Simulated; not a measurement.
# C6H9N (cyclopentanecarbonitrile) at PBE0/6-31G(d) (spherical functions)

What is the energy change on altering one bond length of C6H9N (cyclopentanecarbonitrile) at PBE0/6-31G* (spherical functions)? 

The calculation is run with an electronic-structure code.

37 further runs of the same task are left out: 37 set aside as unsound or not needed. Runs told in other sessions of the task aren't counted.

### Step 1. The molecule

C6H9N has 16 atoms, charge 0, and is taken as a singlet. As SMILES, `N#CC1CCCC1`. The coordinates come from a PBE0-D4/def2-TZVP relaxation. This is one conformer, not always the lowest.

Bond lengths: N1–C2 1.150 Å, C2–C3 1.458 Å, C3–C4 1.535 Å, C4–C5 1.532 Å, C5–C6 1.545 Å, C3–C7 1.535 Å, C6–C7 1.533 Å, C3–H8 1.093 Å, C4–H9 1.090 Å, C4–H10 1.093 Å, C5–H11 1.091 Å, C5–H12 1.092 Å, C6–H13 1.091 Å, C6–H14 1.091 Å, C7–H15 1.090 Å, C7–H16 1.093 Å. Some angles: N1–C2–C3 178.8°, C2–C3–C4 111.0°, C2–C3–C7 111.1°, C4–C3–C7 102.2°, C3–C4–C5 104.3°, C4–C5–C6 106.0°, C5–C6–C7 106.0°, C3–C7–C6 104.4°, C2–C3–H8 107.7°, C4–C3–H8 112.4°.

### Step 2. A single-point energy at PBE0/6-31G(d) (spherical functions)

run.yaml

```yaml
basis:
  gaussian:
    orbitals: 6-31G_st_-spherical.json
crystal:
  periodic: [false, false, false]
  atoms:
    - {symbol: N, position_ang: [1.184170, -2.728180, 0.437850]}
    - {symbol: C, position_ang: [0.881890, -1.650610, 0.703440]}
    - {symbol: C, position_ang: [0.487380, -0.281670, 1.013170]}
    - {symbol: C, position_ang: [1.090210, 0.707090, 0.005110]}
    - {symbol: C, position_ang: [0.193830, 0.580980, -1.231270]}
    - {symbol: C, position_ang: [-1.173830, 0.079940, -0.715310]}
    - {symbol: C, position_ang: [-1.020120, -0.080710, 0.801470]}
    - {symbol: H, position_ang: [0.795960, -0.070750, 2.040180]}
    - {symbol: H, position_ang: [2.143480, 0.515030, -0.201510]}
    - {symbol: H, position_ang: [1.012700, 1.707450, 0.439540]}
    - {symbol: H, position_ang: [0.116200, 1.530270, -1.763200]}
    - {symbol: H, position_ang: [0.619870, -0.140350, -1.931020]}
    - {symbol: H, position_ang: [-1.420940, -0.880000, -1.172210]}
    - {symbol: H, position_ang: [-1.986840, 0.765170, -0.959580]}
    - {symbol: H, position_ang: [-1.619230, -0.892890, 1.214170]}
    - {symbol: H, position_ang: [-1.304730, 0.839220, 1.319180]}
accuracy: high
output: {orbitals: {seedname: orbitals}}
hamiltonian:
  xc: pbe0
```

The basis set 6-31G* is read from a file made from the Basis Set Exchange's data (not shown).

Started as:

```
$ dft run run.yaml --threads 1 --pin off --max-ram 3480MiB --events-out events.jsonl --progress --plain --runs-dir runs
```

What it wrote:

```text
Warning: RAYON_NUM_THREADS=1 ignored (pool sized by the plan → 1); use --threads N
Functional definition: PBE0
  name "PBE0"
  parameter a = 0.25
  parameter kappa = 0.804
  parameter beta = 0.06672455060314922
  exchange = (1 - a)*pbe_x(kappa = kappa, mu = beta*pi^2/3) + a*exact_x
  correlation = pbe_c(beta = beta)
2971 factors; integrals over basis functions are off by at most 3.5e-9 eV
mean field evaluation 1: about -7841.2167 eV, gradient 5.6e1 eV
mean field evaluation 2: about -7836.2552 eV, gradient 7.4e1 eV
mean field evaluation 4: about -7848.5168 eV, gradient 4.9e0 eV
mean field evaluation 8: about -7849.0182 eV, gradient 3.1e-1 eV
mean field evaluation 16: about -7849.0185 eV, gradient 8.4e-5 eV
mean field -7849.01847841 eV, -288.4461088259 hartree, gradient 4.4e-8 eV, S^2 0.000000; 0 other end points of the search recorded, 0 dependent functions left out
reference -7849.01848025 eV, -288.4461088934 hartree; 26, 26 occupied and 90, 90 virtual orbitals, 2971 factors
Total energy: -7849.01848025 eV, -288.4461088934 hartree
```

It took 9.9 s on 1 thread of Intel Xeon 6975P-C (Granite Rapids), shared host; peak memory 0.54 GiB.

### Step 3. The distorted shape at the same level

in.yaml

```yaml
basis:
  gaussian:
    orbitals: 6-31G_st_-spherical.json
crystal:
  periodic: [false, false, false]
  atoms:
    - symbol: "N"
      position_ang: [1.207458, -3.012960, 0.597425]
    - symbol: C
      position_ang: [0.905178, -1.935390, 0.863015]
    - symbol: C
      position_ang: [0.510668, -0.566450, 1.172745]
    - symbol: C
      position_ang: [1.113498, 0.422310, 0.164685]
    - symbol: C
      position_ang: [0.217118, 0.296200, -1.071695]
    - symbol: C
      position_ang: [-1.150542, -0.204840, -0.555735]
    - symbol: C
      position_ang: [-0.996832, -0.365490, 0.961045]
    - symbol: H
      position_ang: [0.819248, -0.355530, 2.199755]
    - symbol: H
      position_ang: [2.166768, 0.230250, -0.041935]
    - symbol: H
      position_ang: [1.035988, 1.422670, 0.599115]
    - symbol: H
      position_ang: [0.116200, 1.530270, -1.763200]
    - symbol: H
      position_ang: [0.643158, -0.425130, -1.771445]
    - symbol: H
      position_ang: [-1.397652, -1.164780, -1.012635]
    - symbol: H
      position_ang: [-1.963552, 0.480390, -0.800005]
    - symbol: H
      position_ang: [-1.595942, -1.177670, 1.373745]
    - symbol: H
      position_ang: [-1.281442, 0.554440, 1.478755]
accuracy: high
output: {orbitals: {seedname: orbitals}}
hamiltonian:
  xc: {name: PBE0}
```

The basis set 6-31G* is read from a file made from the Basis Set Exchange's data (not shown).

Started as:

```
$ dft run in.yaml --threads 1 --pin off --max-ram 3480MiB --events-out events.jsonl --progress --plain --runs-dir runs
```

What it wrote:

```text
Warning: RAYON_NUM_THREADS=1 ignored (pool sized by the plan → 1); use --threads N
Functional definition: PBE0
  name "PBE0"
  parameter a = 0.25
  parameter kappa = 0.804
  parameter beta = 0.06672455060314922
  exchange = (1 - a)*pbe_x(kappa = kappa, mu = beta*pi^2/3) + a*exact_x
  correlation = pbe_c(beta = beta)
2975 factors; integrals over basis functions are off by at most 3.5e-9 eV
mean field evaluation 1: about -7840.1243 eV, gradient 5.6e1 eV
mean field evaluation 2: about -7834.4379 eV, gradient 7.5e1 eV
mean field evaluation 4: about -7847.5148 eV, gradient 5.7e0 eV
mean field evaluation 8: about -7848.0212 eV, gradient 4.8e-1 eV
mean field evaluation 16: about -7848.0218 eV, gradient 1.9e-4 eV
mean field -7848.02182959 eV, -288.4094826573 hartree, gradient 4.3e-8 eV, S^2 0.000000; 0 other end points of the search recorded, 0 dependent functions left out
reference -7848.02183152 eV, -288.4094827281 hartree; 26, 26 occupied and 90, 90 virtual orbitals, 2975 factors
Total energy: -7848.02183152 eV, -288.4094827281 hartree
```

Run time: 11 s. Hardware: 1 thread of Intel Xeon 6975P-C (Granite Rapids), shared host; peak memory 0.54 GiB.

### Step 4. Results

At PBE0/6-31G* (spherical functions):

| quantity | value |
| --- | --- |
| first shape: total energy | -288.44611 Eh |
| first shape: HOMO energy | -8.77 eV |
| first shape: LUMO energy | 1.17 eV |
| first shape: HOMO–LUMO gap | 9.93 eV |
| distorted shape: total energy | -288.40948 Eh |
| distorted shape: HOMO energy | -8.60 eV |
| distorted shape: LUMO energy | 0.81 eV |
| distorted shape: HOMO–LUMO gap | 9.41 eV |
| energy change with the C5–H11 bond stretched from 1.091 to 1.418 Å | 0.997 eV |

In words: With the C5–H11 bond stretched from 1.091 to 1.418 Å the energy rises by 1.00 eV (96.2 kJ/mol). The first shape isn't relaxed at this level, so the change isn't measured from a minimum.
